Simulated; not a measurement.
# Co2Sn: a trial structure relaxed, part 3 of 3

Aim: relax Co2Sn from this start, beta-cristobalite type (Fd-3m, No. 227), and see where it ends.

DFT r2SCAN, scalar-relativistic, plane waves, PAW. Earlier steps stand in the parts before.

### Step 4. The relaxation

The input, input.yaml:

```yaml
crystal:
  lattice:
    - [0.0, 5.8462066272, 5.8462066272]
    - [5.8462066272, 0.0, 5.8462066272]
    - [5.8462066272, 5.8462066272, 0.0]
  atoms:
    - { symbol: Co, position: [0.125, 0.125, 0.125], spin: 2.3 }
    - { symbol: Co, position: [0.625, 0.125, 0.125], spin: 2.3 }
    - { symbol: Co, position: [0.125, 0.125, 0.625], spin: 2.3 }
    - { symbol: Co, position: [0.125, 0.625, 0.125], spin: 2.3 }
    - { symbol: Sn, position: [0.0, 0.0, 0.0] }
    - { symbol: Sn, position: [0.25, 0.25, 0.25] }
basis:
  ecutwfc: 500
kpoints:
  mp_grid: { grid: [6, 6, 6] }
hamiltonian:
  xc: r2scan
scf:
  occupations: { method: gaussian, width: 0.1 }
output:
  forces: true
  stress: true
  eigenvalues: true
  populations: true
magnetization:
  spin_polarized: true
relax:
  adjacent_minimum: "off"
  f_tol: 0.01
  max_steps: 80
  cell: { stress_tol: 0.05 }
```

Launch:

```
$ dft run input.yaml --threads 1 --pin off --max-ram 3072MiB --backend cpu --events-out ev --progress --plain --runs-dir out
```

Output, shortened:

```text
Warning: RAYON_NUM_THREADS=1 ignored (pool sized by the plan → 1); use --threads N
[...]
Pseudopotentials: kind: paw
Pseudopotential: Co, paw, valence charge 17, recommended cutoff 500 eV (meta_gga), Co.paw
Pseudopotential: Sn, paw, valence charge 14, recommended cutoff 500 eV (meta_gga), Sn.paw
Functional definition: r2SCAN
[...]
Crystal: 6 atoms, lattice volume = 399.625 Å³
[...]
    - { symbol: Co, position: [0.125, 0.125, 0.625] }
    - { symbol: Co, position: [0.125, 0.625, 0.125] }
    - { symbol: Sn, position: [0.0, 0.0, 0.0] }
    - { symbol: Sn, position: [0.25, 0.25, 0.25] }
--- Löwdin populations: 6 sites ---
  site symbol       q [e]    m [muB]
     0     Co     16.4729     2.2938
     1     Co     16.4729     2.2938
     2     Co     16.4729     2.2938
     3     Co     16.4729     2.2938
     4     Sn     14.8931    -0.4610
     5     Sn     14.8931    -0.4610
  spilling = 0.003356 (of n_electrons = 96.000000)
```

Wall time 7 min (1 thread of Arm Neoverse V2, shared host); peak memory 2.2 GiB.

Step by step:

| step | E - E(step 1) (eV/cell) | largest force component (eV/Å) | pressure (GPa) | volume (Å³) |
| --- | --- | --- | --- | --- |
| 1 | 0.0000 | 0.0000 | 0.03 | 399.62 |
| 2 | 0.0000 | 0.0000 | 0.03 | 399.62 |

Step 1 is the start. Step 2 repeats the geometry before it on a plane-wave basis chosen anew for that cell, so its energy need not be comparable with the rows above.

Lengths and angles in the start's conventional setting:

|  | before | after | change |
| --- | --- | --- | --- |
| a (Å) | 11.692 | 11.692 | 0.0 % |
| b (Å) | 11.692 | 11.692 | 0.0 % |
| c (Å) | 11.692 | 11.692 | 0.0 % |
| volume (Å³/atom) | 66.60 | 66.60 | 0.0 % |
| shortest distance (Å) | 2.531 | 2.531 | 0.0 % |
| space group (0.01 Å) | Fd-3m | Fd-3m | same |

Forces and stress were held to the start's 48 operations: a distortion of lower symmetry was not tested.

By site:

```
atom  moment in the atom's sphere (μB)  Löwdin electrons
 Co1                              2.13             16.47
 Co2                              2.13             16.47
 Co3                              2.13             16.47
 Co4                              2.13             16.47
 Sn5                             -0.10             14.89
 Sn6                             -0.10             14.89
```

The Löwdin counts miss 0.32 of the 96 electrons, which the atomic orbitals do not span, so they are no charges.

### Step 5. Results

What follows sums up all 3 parts. Changes of volume or cell count from the first structure of part 1.

Formation energies count from the elements, computed with the same settings in runs not shown here.

| quantity | value |
| --- | --- |
| cell (conventional) | a = 11.692 Å, b = 11.692 Å, c = 11.692 Å, α = 90.00°, β = 90.00°, γ = 90.00° |
| space group | Fd-3m (No. 227) |
| volume | 66.60 Å³/atom |
| gap on the mesh | none (metal) |
| formation energy from the elements | +2.084 eV/atom |
| largest moment | 2.13 μB |

**Reading.** The space group stayed Fd-3m, and from the first guess the volume went from 14.67 to 66.60 Å³/atom. The formation energy of +2.08 eV/atom is positive, so the elements lie lower than this structure; another structure of the compound can lie lower. Other magnetic orders or occupations could lie lower; they were not searched in full. 
